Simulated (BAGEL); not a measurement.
# UHF/STO-3G (density fitting with qzvpp-jkfit) run of C2H5AlF (SMILES [CH2][Al]([CH3])[F])

Aim: the energy change on altering one bond length of C2H5AlF at UHF/STO-3G (density fitting with qzvpp-jkfit), from 2 runs. 

The results are computed with BAGEL 1.2.2.

2 further runs of the same task are left out: 2 set aside as unsound or not needed.

**1. The structure to begin with**

C2H5AlF: 9 atoms, total charge 0, spin state doublet. SMILES: `[CH2][Al]([CH3])[F]`. The coordinates come from a PBE0-D4/def2-TZVP relaxation. This is one conformer, not always the lowest.

Bond lengths: C1–Al2 1.918 Å, Al2–C3 1.939 Å, Al2–F4 1.657 Å, C1–H5 1.088 Å, C1–H6 1.089 Å, C3–H7 1.094 Å, C3–H8 1.094 Å, C3–H9 1.093 Å. Some angles: C1–Al2–C3 125.9°, C1–Al2–F4 116.2°, C3–Al2–F4 117.9°, Al2–C1–H5 124.0°, Al2–C1–H6 123.9°, Al2–C3–H7 111.0°, Al2–C3–H8 110.9°, Al2–C3–H9 112.4°, H5–C1–H6 112.2°, H7–C3–H8 106.5°.

**2. A single-point energy at UHF/STO-3G (density fitting with qzvpp-jkfit)**

Contents of job.json:

```json
{ "bagel": [

{
  "title": "molecule",
  "basis": "sto-3g",
  "df_basis": "qzvpp-jkfit",
  "angstrom": true,
  "geometry": [
    { "atom": "C", "xyz": [      -0.686400,       1.587500,      -0.820000 ] },
    { "atom": "Al", "xyz": [      -0.112800,      -0.228700,      -0.596500 ] },
    { "atom": "C", "xyz": [       0.607100,      -1.002300,       1.029300 ] },
    { "atom": "F", "xyz": [      -0.253200,      -1.209400,      -1.924700 ] },
    { "atom": "H", "xyz": [      -1.086800,       1.989200,      -1.748800 ] },
    { "atom": "H", "xyz": [      -0.649000,       2.336800,      -0.031000 ] },
    { "atom": "H", "xyz": [      -0.009300,      -1.839800,       1.370600 ] },
    { "atom": "H", "xyz": [       1.611200,      -1.403400,       0.860100 ] },
    { "atom": "H", "xyz": [       0.667900,      -0.276300,       1.843700 ] }
  ]
},

{
  "title": "uhf",
  "nopen": 1
},

{
  "title": "print",
  "file": "orbitals.molden",
  "orbitals": true
}

]}
```

Launch:

```console
BAGEL_NUM_THREADS=1 BAGEL job.json > job.out
```

Output:

```text
* using 1 threads per process

  ===============================================================
  ===============================================================

  *** Geometry ***

  { "atom" : "C", "xyz" : [     -1.297108,      2.999940,     -1.549575 ] },
  { "atom" : "Al", "xyz" : [     -0.213161,     -0.432180,     -1.127222 ] },
  { "atom" : "C", "xyz" : [      1.147253,     -1.894072,      1.945095 ] },
  { "atom" : "F", "xyz" : [     -0.478479,     -2.285435,     -3.637156 ] },
  { "atom" : "H", "xyz" : [     -2.053754,      3.759043,     -3.304753 ] },
  { "atom" : "H", "xyz" : [     -1.226432,      4.415912,     -0.058582 ] },
  { "atom" : "H", "xyz" : [     -0.017574,     -3.476718,      2.590059 ] },
  { "atom" : "H", "xyz" : [      3.044727,     -2.652042,      1.625353 ] },
  { "atom" : "H", "xyz" : [      1.262148,     -0.522131,      3.484088 ] },

  Number of auxiliary basis functions:      445

  Since a DF basis is specified, we compute 2- and 3-index integrals:
    o Being stored without compression. Storage requirement is 0.003 GB

  Number of basis functions:       29
  Number of electrons      :       39

    * METHOD: MOLECULE                             0.14

  *** Open-shell HF ***

  === Nuclear Repulsion ===
   144.7222073237

      * DIIS with orbital gradients will be used.

  === UHF iteration (sto-3g) ===
      0       -414.71769467          0.02816526           0.03
      1       -414.79540445          0.00631141           0.03
      2       -414.80014944          0.00173053           0.03
      3       -414.80082603          0.00056977           0.03
      4       -414.80105737          0.00012153           0.03
      5       -414.80111485          0.00003033           0.03
      6       -414.80112529          0.00000995           0.03
      7       -414.80112829          0.00000629           0.03
      8       -414.80112995          0.00000113           0.03
      9       -414.80112995          0.00000018           0.03
     10       -414.80112996          0.00000007           0.03
     11       -414.80112996          0.00000003           0.03
     12       -414.80112996          0.00000001           0.03
     13       -414.80112996          0.00000001           0.03
    * SCF iteration converged.

    * S^2 (UHF) is 0.7660

    * Permanent dipole moment:
           (   -0.027485,    -0.194760,    -0.262653) a.u.

    * METHOD: UHF                                  0.50

    * METHOD: PRINT                                0.00

  ===============================================================
```

Run time: 0.77 s. Hardware: 1 thread of Arm Neoverse V1, shared host.

**3. The distorted shape**

Contents of hf.json:

```json
{ "bagel" : [

{
  "title" : "molecule",
  "basis" : "sto-3g",
  "df_basis" : "qzvpp-jkfit",
  "angstrom" : true,
  "geometry" : [
    { "atom" : "C", "xyz" : [      -0.665343,       1.734585,      -0.620796 ] },
    { "atom" : "Al", "xyz" : [      -0.091743,      -0.081615,      -0.397296 ] },
    { "atom" : "C", "xyz" : [       0.628157,      -0.855215,       1.228504 ] },
    { "atom" : "F", "xyz" : [      -0.253200,      -1.209400,      -1.924700 ] },
    { "atom" : "H", "xyz" : [      -1.065743,       2.136285,      -1.549596 ] },
    { "atom" : "H", "xyz" : [      -0.627943,       2.483885,       0.168204 ] },
    { "atom" : "H", "xyz" : [       0.011757,      -1.692715,       1.569804 ] },
    { "atom" : "H", "xyz" : [       1.632257,      -1.256315,       1.059304 ] },
    { "atom" : "H", "xyz" : [       0.688957,      -0.129215,       2.042904 ] }
  ]
},

{ "title" : "uhf", "nopen" : 1 },

{ "title" : "print", "file" : "orbitals.molden", "orbitals" : true }

]}
```

Launch:

```console
BAGEL_NUM_THREADS=1 BAGEL hf.json > hf.out
```

Output:

```text
* using 1 threads per process

  ===============================================================
  ===============================================================

  *** Geometry ***

  { "atom" : "C", "xyz" : [     -1.257316,      3.277891,     -1.173134 ] },
  { "atom" : "Al", "xyz" : [     -0.173369,     -0.154230,     -0.750781 ] },
  { "atom" : "C", "xyz" : [      1.187045,     -1.616122,      2.321536 ] },
  { "atom" : "F", "xyz" : [     -0.478479,     -2.285435,     -3.637156 ] },
  { "atom" : "H", "xyz" : [     -2.013962,      4.036994,     -2.928312 ] },
  { "atom" : "H", "xyz" : [     -1.186640,      4.693862,      0.317859 ] },
  { "atom" : "H", "xyz" : [      0.022218,     -3.198768,      2.966500 ] },
  { "atom" : "H", "xyz" : [      3.084519,     -2.374091,      2.001794 ] },
  { "atom" : "H", "xyz" : [      1.301940,     -0.244181,      3.860529 ] },

  Number of auxiliary basis functions:      445

  Since a DF basis is specified, we compute 2- and 3-index integrals:
    o Being stored without compression. Storage requirement is 0.003 GB

  Number of basis functions:       29
  Number of electrons      :       39

    * METHOD: MOLECULE                             0.14

  *** Open-shell HF ***

  === Nuclear Repulsion ===
   138.3283543941

      * DIIS with orbital gradients will be used.

  === UHF iteration (sto-3g) ===
      0       -414.63637951          0.03252856           0.03
      1       -414.74730338          0.00873813           0.03
      2       -414.75540064          0.00271072           0.03
      3       -414.75650484          0.00099014           0.03
      4       -414.75688170          0.00018013           0.03
      5       -414.75693776          0.00004293           0.03
      6       -414.75694906          0.00001249           0.03
      7       -414.75695345          0.00000770           0.03
      8       -414.75695651          0.00000297           0.03
      9       -414.75695740          0.00000121           0.03
     10       -414.75695763          0.00000095           0.03
     11       -414.75695801          0.00000042           0.03
     12       -414.75695810          0.00000013           0.03
     13       -414.75695810          0.00000004           0.03
     14       -414.75695810          0.00000002           0.03
     15       -414.75695810          0.00000001           0.03
    * SCF iteration converged.

    * S^2 (UHF) is 0.7668

    * Permanent dipole moment:
           (   -0.048409,    -0.346994,    -0.466044) a.u.

    * METHOD: UHF                                  0.54

    * METHOD: PRINT                                0.00

  ===============================================================
```

Wall time 0.81 s (1 thread of Arm Neoverse V1, shared host).

**4. Results**

At UHF/STO-3G (density fitting with qzvpp-jkfit):

| quantity | value |
| --- | --- |
| first shape: total energy | -414.80113 Eh |
| first shape: dipole moment | 0.83 D |
| first shape: ⟨S²⟩ | 0.766 |
| distorted shape: total energy | -414.75696 Eh |
| distorted shape: dipole moment | 1.48 D |
| distorted shape: ⟨S²⟩ | 0.767 |
| energy change with the Al2–F4 bond stretched from 1.657 to 1.906 Å | 1.202 eV |

**Reading.** With the Al2–F4 bond stretched from 1.657 to 1.906 Å the energy rises by 1.20 eV (116 kJ/mol). The first shape isn't relaxed at this level, so the change isn't measured from a minimum. The minimal basis adds a large error of its own.
